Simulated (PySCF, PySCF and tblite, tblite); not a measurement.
# C6H9Cl: conformers and averaged spectra, part 2 of 4

PySCF and tblite. Atoms count from 0. Earlier steps stand in the parts before.

### 4 GFN2-xTB relaxation, conformer 5

What the job is given:

```
{"job": {"xc": "GFN2-xTB", "basis": "xTB", "kind": "relax"}, "charge": 0, "multiplicity": 1}
C     -1.270300    -1.014600     0.639200
C     -0.628000     0.328300     0.268600
C     -1.069000     0.755400    -1.118600
Cl    -0.564600     2.431200    -1.519500
C      0.819900     0.205600     0.396000
C      1.981600     0.492100     0.882300
C      1.944300    -0.462100    -0.195100
H     -0.989800    -1.799300    -0.058500
H     -0.984100    -1.338100     1.647800
H     -2.375000    -0.924700     0.628100
H     -0.974000     1.066000     1.004800
H     -2.174200     0.742400    -1.193200
H     -0.684300     0.101900    -1.891100
H      2.585300     1.040700     1.569400
H      2.093100    -1.491700     0.073700
H      2.281600    -0.124100    -1.145100
```

The program printed:

```text
step      E/eV     max force
  0    -595.49860    2.981
  1    -595.59763    3.107
  2    -595.68189    1.100
  3    -595.71222    0.428
  4    -595.72788    0.375
  5    -595.74327    0.325
  6    -595.74973    0.203
  7    -595.75373    0.138
  8    -595.75552    0.129
  9    -595.75732    0.135
 10    -595.75856    0.108
 11    -595.75936    0.078
 12    -595.75984    0.057
 13    -595.76017    0.046
 14    -595.76041    0.041
 15    -595.76057    0.040
 16    -595.76057    0.040
 17    -595.76064    0.033
 18    -595.76076    0.030
 19    -595.76079    0.040
 20    -595.76085    0.027
 21    -595.76096    0.021
 22    -595.76101    0.020
 23    -595.76109    0.025
 24    -595.76115    0.030
 25    -595.76123    0.030
 26    -595.76131    0.032
 27    -595.76142    0.033
 28    -595.76153    0.033
 29    -595.76163    0.028
 30    -595.76172    0.026
 31    -595.76180    0.033
 32    -595.76186    0.027
 33    -595.76192    0.020
 34    -595.76197    0.019
 35    -595.76202    0.024
 36    -595.76209    0.030
 37    -595.76215    0.022
 38    -595.76219    0.014
 39    -595.76222    0.011
 40    -595.76224    0.011
 41    -595.76226    0.012
 42    -595.76228    0.013
 43    -595.76231    0.017
 44    -595.76235    0.017
 45    -595.76239    0.013
 46    -595.76241    0.011
 47    -595.76244    0.011
 48    -595.76245    0.009
 49    -595.76247    0.009
 50    -595.76248    0.007
 51    -595.76248    0.005
 52    -595.76249    0.004
 53    -595.76249    0.005
 54    -595.76249    0.006
 55    -595.76250    0.007
 56    -595.76250    0.006
 57    -595.76251    0.004
 58    -595.76251    0.005
 59    -595.76252    0.007
 60    -595.76252    0.009
 61    -595.76253    0.009
 62    -595.76254    0.008
 63    -595.76255    0.008
 64    -595.76257    0.011
 65    -595.76258    0.012
 66    -595.76259    0.008
 67    -595.76259    0.005
 68    -595.76259    0.005
 69    -595.76260    0.005
 70    -595.76260    0.005
 71    -595.76260    0.003
```

The energy fell by 0.264 eV, and the atoms moved 0.07 Å (root mean square).

GFN2-xTB relaxation, conformer 6:

What the job is given:

```
{"job": {"xc": "GFN2-xTB", "basis": "xTB", "kind": "relax"}, "charge": 0, "multiplicity": 1}
C     -1.571100    -0.898200     0.221100
C     -0.471300     0.136100     0.437300
C     -0.807000     1.501200    -0.146700
Cl    -1.063800     1.491100    -1.925600
C      0.814500    -0.374100    -0.008200
C      1.614700    -1.233100    -0.566800
C      2.200200    -0.005400    -0.076700
H     -1.367200    -1.814500     0.779200
H     -2.536300    -0.511300     0.577300
H     -1.694600    -1.164500    -0.829900
H     -0.387900     0.274500     1.531000
H     -0.028000     2.229700     0.057600
H     -1.745600     1.888400     0.305700
H      1.778200    -2.169700    -1.042000
H      2.489700     0.729400    -0.810500
H      2.767800    -0.070500     0.852500
```

The program printed:

```text
step      E/eV     max force
  0    -595.51992    3.160
  1    -595.63199    1.982
  2    -595.66848    1.636
  3    -595.70228    0.430
  4    -595.71835    0.358
  5    -595.73218    0.346
  6    -595.73822    0.234
  7    -595.74229    0.127
  8    -595.74470    0.168
  9    -595.74769    0.207
 10    -595.75038    0.173
 11    -595.75240    0.089
 12    -595.75373    0.092
 13    -595.75475    0.087
 14    -595.75560    0.084
 15    -595.75635    0.060
 16    -595.75703    0.083
 17    -595.75772    0.090
 18    -595.75838    0.067
 19    -595.75891    0.056
 20    -595.75934    0.055
 21    -595.75976    0.056
 22    -595.76020    0.058
 23    -595.76060    0.053
 24    -595.76092    0.045
 25    -595.76116    0.046
 26    -595.76134    0.037
 27    -595.76134    0.037
 28    -595.76141    0.038
 29    -595.76156    0.037
 30    -595.76162    0.026
 31    -595.76173    0.049
 32    -595.76183    0.041
 33    -595.76191    0.027
 34    -595.76200    0.029
 35    -595.76211    0.057
 36    -595.76224    0.059
 37    -595.76236    0.033
 38    -595.76247    0.028
 39    -595.76260    0.042
 40    -595.76273    0.058
 41    -595.76286    0.045
 42    -595.76298    0.023
 43    -595.76309    0.032
 44    -595.76319    0.038
 45    -595.76328    0.028
 46    -595.76335    0.019
 47    -595.76341    0.021
 48    -595.76348    0.030
 49    -595.76355    0.031
 50    -595.76364    0.028
 51    -595.76373    0.026
 52    -595.76383    0.038
 53    -595.76393    0.040
 54    -595.76402    0.025
 55    -595.76408    0.017
 56    -595.76411    0.012
 57    -595.76413    0.014
 58    -595.76415    0.016
 59    -595.76417    0.014
 60    -595.76418    0.010
 61    -595.76420    0.009
 62    -595.76421    0.007
 63    -595.76422    0.009
 64    -595.76423    0.009
 65    -595.76424    0.006
 66    -595.76424    0.005
 67    -595.76425    0.007
 68    -595.76425    0.009
 69    -595.76426    0.009
 70    -595.76427    0.009
 71    -595.76428    0.009
 72    -595.76430    0.011
 73    -595.76431    0.014
 74    -595.76432    0.011
 75    -595.76434    0.009
 76    -595.76435    0.010
 77    -595.76436    0.011
 78    -595.76437    0.007
 79    -595.76437    0.006
 80    -595.76438    0.005
 81    -595.76438    0.009
 82    -595.76439    0.011
 83    -595.76440    0.008
 84    -595.76441    0.008
 85    -595.76442    0.011
 86    -595.76444    0.016
 87    -595.76447    0.021
 88    -595.76450    0.020
 89    -595.76453    0.020
 90    -595.76456    0.014
 91    -595.76458    0.013
 92    -595.76460    0.013
 93    -595.76462    0.012
 94    -595.76464    0.013
 95    -595.76466    0.020
 96    -595.76468    0.016
 97    -595.76470    0.012
 98    -595.76471    0.006
 99    -595.76471    0.006
100    -595.76471    0.005
101    -595.76472    0.006
102    -595.76472    0.005
103    -595.76472    0.005
104    -595.76473    0.005
105    -595.76473    0.007
106    -595.76474    0.009
107    -595.76476    0.012
108    -595.76477    0.011
109    -595.76478    0.009
110    -595.76478    0.009
111    -595.76480    0.010
112    -595.76481    0.009
113    -595.76482    0.008
114    -595.76483    0.006
115    -595.76483    0.008
116    -595.76484    0.007
117    -595.76485    0.006
118    -595.76485    0.005
119    -595.76486    0.005
120    -595.76486    0.005
121    -595.76486    0.003
```

Relaxing gained 0.245 eV and moved the atoms by 0.12 Å on average (rms).

### 5 GFN2-xTB relaxation, conformer 7

What the job is given:

```
{"job": {"xc": "GFN2-xTB", "basis": "xTB", "kind": "relax"}, "charge": 0, "multiplicity": 1}
C     -1.473500    -0.455600    -0.688300
C     -0.541700     0.021200     0.411700
C     -0.749600     1.490200     0.792100
Cl    -0.518800     2.631800    -0.579500
C      0.845300    -0.283800     0.098200
C      2.093700    -0.011300    -0.124200
C      1.695400    -1.384700    -0.244800
H     -2.515600    -0.210300    -0.433100
H     -1.245200     0.006000    -1.652100
H     -1.420400    -1.540100    -0.815800
H     -0.789300    -0.565800     1.318100
H     -0.083800     1.800100     1.592700
H     -1.788000     1.644600     1.156500
H      2.889700     0.699400    -0.176100
H      1.977700    -2.044400     0.560700
H      1.616400    -1.788300    -1.227500
```

The program printed:

```text
step      E/eV     max force
  0    -595.47627    3.261
  1    -595.59922    2.728
  2    -595.66301    1.564
  3    -595.69728    0.407
  4    -595.70981    0.361
  5    -595.72499    0.315
  6    -595.73004    0.211
  7    -595.73311    0.113
  8    -595.73446    0.129
  9    -595.73671    0.169
 10    -595.73915    0.175
 11    -595.74133    0.118
 12    -595.74264    0.096
 13    -595.74361    0.082
 14    -595.74465    0.094
 15    -595.74580    0.084
 16    -595.74679    0.098
 17    -595.74756    0.094
 18    -595.74826    0.074
 19    -595.74910    0.093
 20    -595.75002    0.098
 21    -595.75078    0.066
 22    -595.75130    0.052
 23    -595.75169    0.042
 24    -595.75206    0.059
 25    -595.75242    0.059
 26    -595.75271    0.052
 27    -595.75293    0.035
 28    -595.75293    0.035
 29    -595.75303    0.031
 30    -595.75327    0.073
 31    -595.75339    0.037
 32    -595.75350    0.052
 33    -595.75377    0.051
 34    -595.75392    0.040
 35    -595.75416    0.035
 36    -595.75439    0.059
 37    -595.75458    0.051
 38    -595.75471    0.025
 39    -595.75483    0.035
 40    -595.75496    0.043
 41    -595.75509    0.036
 42    -595.75521    0.029
 43    -595.75531    0.028
 44    -595.75543    0.043
 45    -595.75555    0.039
 46    -595.75565    0.032
 47    -595.75573    0.030
 48    -595.75583    0.036
 49    -595.75594    0.043
 50    -595.75606    0.032
 51    -595.75617    0.031
 52    -595.75630    0.028
 53    -595.75643    0.042
 54    -595.75654    0.037
 55    -595.75662    0.019
 56    -595.75668    0.018
 57    -595.75672    0.018
 58    -595.75674    0.015
 59    -595.75676    0.011
 60    -595.75677    0.009
 61    -595.75678    0.009
 62    -595.75679    0.008
 63    -595.75680    0.005
 64    -595.75680    0.007
 65    -595.75681    0.007
 66    -595.75682    0.008
 67    -595.75683    0.007
 68    -595.75683    0.010
 69    -595.75685    0.014
 70    -595.75686    0.012
 71    -595.75687    0.009
 72    -595.75688    0.011
 73    -595.75690    0.012
 74    -595.75691    0.014
 75    -595.75693    0.012
 76    -595.75695    0.015
 77    -595.75697    0.013
 78    -595.75699    0.009
 79    -595.75699    0.006
 80    -595.75700    0.006
 81    -595.75700    0.007
 82    -595.75701    0.007
 83    -595.75701    0.005
 84    -595.75702    0.005
 85    -595.75702    0.005
 86    -595.75702    0.007
 87    -595.75703    0.006
 88    -595.75703    0.004
```

The energy fell by 0.281 eV, and the atoms moved 0.11 Å (root mean square).

GFN2-xTB relaxation, conformer 8:

What the job is given:

```
{"job": {"xc": "GFN2-xTB", "basis": "xTB", "kind": "relax"}, "charge": 0, "multiplicity": 1}
C     -0.894700     1.594500    -0.104300
C     -0.591400     0.118500    -0.329700
C     -1.386600    -0.733600     0.679300
Cl    -1.360900    -2.462000     0.264900
C      0.845500    -0.107600    -0.199800
C      2.074600     0.235700     0.014700
C      1.841400    -1.112800    -0.419400
H     -0.627600     1.929000     0.912000
H     -0.355400     2.223600    -0.816800
H     -1.977100     1.788000    -0.239200
H     -0.904400    -0.142900    -1.341700
H     -2.453600    -0.437300     0.669700
H     -1.025900    -0.618600     1.709400
H      2.796000     0.975800     0.282400
H      1.922400    -1.883700     0.331200
H      2.090000    -1.357600    -1.424100
```

The program printed:

```text
step      E/eV     max force
  0    -595.46378    3.339
  1    -595.56795    3.200
  2    -595.65477    1.167
  3    -595.68413    0.429
  4    -595.69700    0.369
  5    -595.71295    0.286
  6    -595.71879    0.215
  7    -595.72298    0.155
  8    -595.72495    0.151
  9    -595.72755    0.183
 10    -595.72982    0.160
 11    -595.73152    0.119
 12    -595.73253    0.094
 13    -595.73325    0.068
 14    -595.73379    0.064
 15    -595.73421    0.051
 16    -595.73456    0.050
 17    -595.73487    0.043
 18    -595.73515    0.042
 19    -595.73537    0.038
 20    -595.73537    0.038
 21    -595.73547    0.032
 22    -595.73571    0.050
 23    -595.73578    0.071
 24    -595.73591    0.050
 25    -595.73627    0.032
 26    -595.73634    0.032
 27    -595.73664    0.030
 28    -595.73678    0.024
 29    -595.73690    0.022
 30    -595.73697    0.026
 31    -595.73707    0.023
 32    -595.73717    0.019
 33    -595.73724    0.017
 34    -595.73730    0.020
 35    -595.73735    0.020
 36    -595.73739    0.019
 37    -595.73743    0.017
 38    -595.73747    0.014
 39    -595.73749    0.012
 40    -595.73751    0.009
 41    -595.73752    0.006
 42    -595.73752    0.007
 43    -595.73753    0.008
 44    -595.73754    0.008
 45    -595.73755    0.009
 46    -595.73756    0.008
 47    -595.73757    0.008
 48    -595.73758    0.010
 49    -595.73760    0.013
 50    -595.73762    0.014
 51    -595.73765    0.011
 52    -595.73766    0.012
 53    -595.73768    0.010
 54    -595.73769    0.009
 55    -595.73770    0.008
 56    -595.73771    0.009
 57    -595.73772    0.008
 58    -595.73773    0.007
 59    -595.73774    0.007
 60    -595.73774    0.006
 61    -595.73775    0.006
 62    -595.73775    0.004
 63    -595.73775    0.004
```

Gain 0.274 eV; displacement 0.07 Å root mean square.

### 6 Shieldings, conformer 1: PBE0/pcSseg-1

What the job is given:

```
{"job": {"xc": "PBE0", "basis": "pcSseg-1", "kind": "nmr", "pop": true}, "charge": 0, "multiplicity": 1}
C      1.114922    -1.437463    -0.252811
C      0.605108    -0.000757    -0.351034
C      1.172740     0.882596     0.761620
Cl     2.934702     1.092558     0.580277
C     -0.866146     0.042457    -0.275540
C     -2.032244    -0.529166    -0.252080
C     -2.041219     0.972124    -0.165746
H      2.200549    -1.454711    -0.300548
H      0.797066    -1.886085     0.685626
H      0.717569    -2.031375    -1.071408
H      0.911578     0.428678    -1.314408
H      1.004373     0.432872     1.740459
H      0.730970     1.878782     0.730928
H     -2.648674    -1.392345    -0.282967
H     -2.260864     1.452643     0.782218
H     -2.348028     1.558136    -1.025998
```

The program printed:

```text
coarse grid: 13720 points
cycle   1  E = -693.6013650832  dE =  9.070e-01  |g| = 3.694e-01  |ddm| = 3.574e+00
cycle   2  E = -693.6029933903  dE = -1.628e-03  |g| = 3.815e-01  |ddm| = 7.910e-01
cycle   3  E = -693.6387720310  dE = -3.578e-02  |g| = 5.393e-02  |ddm| = 4.359e-01
cycle   4  E = -693.6391375913  dE = -3.656e-04  |g| = 3.842e-02  |ddm| = 9.293e-02
cycle   5  E = -693.6394894748  dE = -3.519e-04  |g| = 9.278e-03  |ddm| = 4.537e-02
cycle   6  E = -693.6395085638  dE = -1.909e-05  |g| = 2.513e-03  |ddm| = 9.124e-03
cycle   7  E = -693.6395099865  dE = -1.423e-06  |g| = 7.179e-04  |ddm| = 3.304e-03
final grid: 127344 points
cycle   8  E = -693.6816737716  dE = -4.121e-05  |g| = 8.362e-03  |ddm| = 3.461e-02
cycle   9  E = -693.6816687561  dE =  5.015e-06  |g| = 9.328e-03  |ddm| = 1.797e-02
cycle  10  E = -693.6816910079  dE = -2.225e-05  |g| = 1.490e-03  |ddm| = 1.042e-02
cycle  11  E = -693.6816914729  dE = -4.650e-07  |g| = 4.637e-04  |ddm| = 2.026e-03
cycle  12  E = -693.6816915223  dE = -4.937e-08  |g| = 1.122e-04  |ddm| = 5.636e-04
cycle  13  E = -693.6816915250  dE = -2.770e-09  |g| = 3.214e-05  |ddm| = 1.246e-04
cycle  14  E = -693.6816915253  dE = -2.460e-10  |g| = 5.765e-06  |ddm| = 3.107e-05
converged SCF energy = -693.6816915253

GIAO shielding tensors (ppm)
atom      isotropic    diamagn.    paramagn.     s11        s22        s33       span
  0 C      168.822     246.349     -77.528    156.299    163.596    186.570     30.271
  1 C      147.418     243.681     -96.263    130.578    151.934    159.743     29.165
  2 C      132.768     245.850    -113.082    104.959    135.627    157.718     52.759
  3 Cl     874.143    1145.485    -271.342    703.301    837.036   1082.093    378.792
  4 C       55.959     255.405    -199.447    -84.056     92.379    159.553    243.609
  5 C       77.310     256.155    -178.845    -61.063    111.114    181.879    242.942
  6 C      179.055     250.774     -71.718    143.013    150.906    243.248    100.235
  7 H       29.719      28.849       0.870     23.700     30.424     35.034     11.334
  8 H       30.905      30.091       0.815     27.744     28.365     36.608      8.864
  9 H       30.205      29.605       0.599     25.909     27.856     36.849     10.941
 10 H       29.001      29.884      -0.883     25.613     27.427     33.963      8.351
 11 H       28.708      29.412      -0.703     23.336     29.091     33.698     10.363
 12 H       27.465      29.371      -1.907     20.483     28.176     33.734     13.251
 13 H       24.903      33.196      -8.293     20.608     24.682     29.420      8.812
 14 H       30.747      30.903      -0.155     25.435     27.917     38.890     13.454
 15 H       30.775      30.530       0.245     25.419     27.115     39.789     14.370
```

It took 27 s on 1 thread of Arm Neoverse V1, shared host; peak memory 0.77 GiB.

Key values: HOMO -7.18 eV, LUMO -0.14 eV; dipole 1.68 D.

Orbitals, density, ELF and potential are computed afterwards from the orbital file.

Frontier orbitals at PBE0/pcSseg-1, with the share of their density that lies nearest to each atom:

| orbital | energy (eV) | lies on |
| --- | --- | --- |
| HOMO | -7.18 | C4, C5 about 31 % each; H14, H15 about 11 % each |
| LUMO | -0.14 | C4, C5 about 27 % each; Cl3 10 %; H13 9 % |

ELF in a plane through or near 8 of the atoms.

Values, 10 rows by 14 columns:
```
0.00 0.00 0.00 0.00 0.00 0.00 0.00 0.00 0.00 0.00 0.00 0.00 0.00 0.00
0.00 0.00 0.06 0.28 0.18 0.00 0.01 0.01 0.00 0.00 0.00 0.00 0.00 0.00
0.00 0.02 0.48 0.87 0.76 0.05 0.92 0.96 0.01 0.01 0.01 0.00 0.00 0.00
0.00 0.10 0.78 0.26 0.52 0.61 0.96 0.82 0.02 0.41 0.60 0.12 0.00 0.00
0.00 0.08 0.71 0.87 0.42 0.65 0.93 0.23 0.70 0.46 0.39 0.34 0.02 0.00
0.00 0.00 0.01 0.17 0.44 0.65 0.58 0.88 0.45 0.61 0.89 0.47 0.04 0.00
0.00 0.00 0.32 0.99 0.97 0.85 0.52 0.12 0.77 0.19 0.71 0.18 0.00 0.00
0.00 0.00 0.01 0.24 0.24 0.85 0.88 0.02 0.06 0.81 0.96 0.41 0.00 0.00
0.00 0.00 0.00 0.00 0.03 0.30 0.33 0.00 0.00 0.03 0.07 0.00 0.00 0.00
0.00 0.00 0.00 0.00 0.00 0.00 0.00 0.00 0.00 0.00 0.00 0.00 0.00 0.00
```
The map spans 10.6 Å across and 9.4 Å up, centred on the molecule. Atoms in the plane (x, y in Å): C0 (-1.4, -1.2), C2 (-1.0, 1.3), Cl3 (-2.7, 1.7), C4 (0.9, -0.2), C5 (1.9, -0.9), C6 (2.2, 0.5), H7 (-2.4, -1.1), H12 (-0.4, 2.1).

log10 of the density (e/Å³) in the same plane.

Ten even steps from ' ' (-4.0) to '@' (2.0):
```
                                                        
          ..........                                    
      ..::----------::::::::....                        
    ..::--==========----------::..........              
  ..::--==++++**++++====++++==--::::::::::::....        
  ::--==++**####****++******++==------==------::..      
..::--==++##%%@@##******##**++========++++====--::..    
  ::--==++**####******####**++==++++******++++--::..    
  ::::--==++****++++**##****++++****##%%##**++==::..    
  ..::--======++==++****##**********##%%##**++==--..    
    ..::--====++++++**********%%%%######**++==--::..    
      ..--==++******##**********########**++==--::..    
      ..--==++**####@@##**++++++****####**++==--::      
      ..::====++**********++======++******++==::..      
        ::----==++++****++==------==++++++==--::..      
          ..::----========--::::::----==----::..        
            ..::::--------::::....::::::::::..          
              ......::::::..        ......              
                                                        
                                                        
```
The map spans 10.6 Å across and 9.4 Å up, centred on the molecule. Atoms in the plane (x, y in Å): C0 (-1.4, -1.2), C2 (-1.0, 1.3), Cl3 (-2.7, 1.7), C4 (0.9, -0.2), C5 (1.9, -0.9), C6 (2.2, 0.5), H7 (-2.4, -1.1), H12 (-0.4, 2.1).

On the surface of density 0.002 e/bohr³ the electrostatic potential runs from -0.70 V near Cl3 to 1.10 V near H13.

(Part 2 of 4 ends here.)
